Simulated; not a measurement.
# CH₈GeO (built from SMILES CO.[GeH4]): search for a transition state

Is there a first-order saddle for this four-centre ligand exchange, which should form Ge1–O7, H2–H6 and break Ge1–H2, H6–O7, and which two structures does it connect?

Program: an electronic-structure code, Gaussian basis. Level of theory: PBE0-D4, def2-SVP first, then def2-TZVP. These are calculated values, not measurements.

152 further runs of the same task are left out: 152 set aside as unsound or not needed.

### Step 1. Starting geometry

The guess: 11 atoms, charge 0, spin multiplicity 1.

Atoms are counted from 1 here; the program's logs count them from 0.

Bond lengths: Ge1–H3 1.503 Å, Ge1–H4 1.503 Å, Ge1–H5 1.522 Å, Ge1–O7 2.024 Å, H6–O7 1.182 Å, O7–C8 1.416 Å, C8–H9 1.092 Å, C8–H10 1.092 Å, C8–H11 1.090 Å. Angles: H3–Ge1–H4 115.8°, H3–Ge1–H5 104.6°, H3–Ge1–O7 118.3°, H4–Ge1–H5 104.6°, H4–Ge1–O7 118.1°, H5–Ge1–O7 88.8°, Ge1–O7–H6 83.7°, Ge1–O7–C8 138.0°, H6–O7–C8 138.3°, O7–C8–H9 110.0°, O7–C8–H10 110.0°, O7–C8–H11 108.0°, H9–C8–H10 109.9°, H9–C8–H11 109.4°, H10–C8–H11 109.4°.

Coordinates:

```xyz
11
charge 0, multiplicity 1
Ge   -0.53380    0.85660   -1.13040
H     1.41410    0.78380   -1.27890
H    -0.65360    0.29160   -2.51800
H    -0.46420    2.35500   -1.03730
H    -1.84590    0.49000   -0.45230
H     1.40710    0.10630   -0.32970
O     0.44470   -0.23230    0.26710
C     0.12630   -1.01440    1.40330
H     0.46690   -2.04170    1.25770
H     0.59500   -0.58930    2.29340
H    -0.95660   -1.00570    1.52520
```

Distances that are to change: Ge1–O7 2.02 Å, H2–H6 1.17 Å, Ge1–H2 1.95 Å, H6–O7 1.18 Å.

### Step 2. Constrained relaxation of the guess

Contents of hold/in.yaml:

```yaml
crystal:
  periodic: [false, false, false]
  atoms:
    - {symbol: Ge, position_ang: [-0.533800, 0.856600, -1.130400]}
    - {symbol: H, position_ang: [1.414100, 0.783800, -1.278900]}
    - {symbol: H, position_ang: [-0.653600, 0.291600, -2.518000]}
    - {symbol: H, position_ang: [-0.464200, 2.355000, -1.037300]}
    - {symbol: H, position_ang: [-1.845900, 0.490000, -0.452300]}
    - {symbol: H, position_ang: [1.407100, 0.106300, -0.329700]}
    - {symbol: O, position_ang: [0.444700, -0.232300, 0.267100]}
    - {symbol: C, position_ang: [0.126300, -1.014400, 1.403300]}
    - {symbol: H, position_ang: [0.466900, -2.041700, 1.257700]}
    - {symbol: H, position_ang: [0.595000, -0.589300, 2.293400]}
    - {symbol: H, position_ang: [-0.956600, -1.005700, 1.525200]}
basis:
  gaussian: {orbitals: def2-SVP}
hamiltonian: {xc: pbe0, dispersion: d4}
relax: {f_tol: 0.04, max_steps: 150, escape_saddle: false, constraints: [{distance: [0, 6]}, {distance: [1, 5]}, {distance: [0, 1]}, {distance: [5, 6]}]}
```

Started as:

```
$ dft run in.yaml --threads 4 --pin off --events-out ev --progress --plain --max-ram 9574MiB
```

After this run come: A starting Hessian; Saddle search in the small basis; Saddle search in triple zeta; Checking the order of the point; Relaxing after a step of 0.30 Å one way along the mode; Relaxing after a step of 0.30 Å the other way along the mode.

What does the calculation give? Wanted: imaginary mode; barrier from the start side; barrier from the end side; energy of the step; pairs that change; zero-point energy at the saddle.

As calculated:

| quantity | value |
| --- | --- |
| imaginary mode | 1293i cm⁻¹ |
| barrier from the start side | 182.1 kJ/mol |
| barrier from the end side | 175.0 kJ/mol |
| energy of the step | +7.1 kJ/mol |
| pairs that change | Ge1–O7 formed, H2–H6 formed, Ge1–H2 broken, H6–O7 broken |
| zero-point energy at the saddle | 2.136 eV |

What this shows: One imaginary mode, 1293i cm⁻¹, makes this a first-order saddle. The two relaxations end on the structures that were planned. At PBE0-D4/def2-TZVP the electronic barrier is 182.1 kJ/mol, about 73 kT at 298 K, and the step runs 7.1 kJ/mol uphill. The barrier is thin enough for tunnelling; the leading (Wigner) term alone is a factor of 2.6 at 298 K. The ends are the nearest minima, not always the lowest complexes.

Run times: 160 of the runs behind this (inputs of 2 to 11 atoms) took 0.05 s to 1.7 min of wall time each (median 1.2 s), on 4 threads of Arm Neoverse V2. For example: PBE0-D4/def2-SVP (5 runs, 11 atoms), 0.75 to 47 s each; PBE0-D4/def2-TZVP relaxation (4 runs, 2 to 9 atoms), 0.1 to 6.5 s each; PBE0-D4/def2-TZVP vibrational analysis (7 runs, 2 to 11 atoms), 0.15 to 71 s each; PBE0-D4/def2-TZVP (2 runs, 11 atoms), 59 s to 1.7 min each. This isn't a like-for-like benchmark. The hosts were shared with other jobs. The program was a development build.
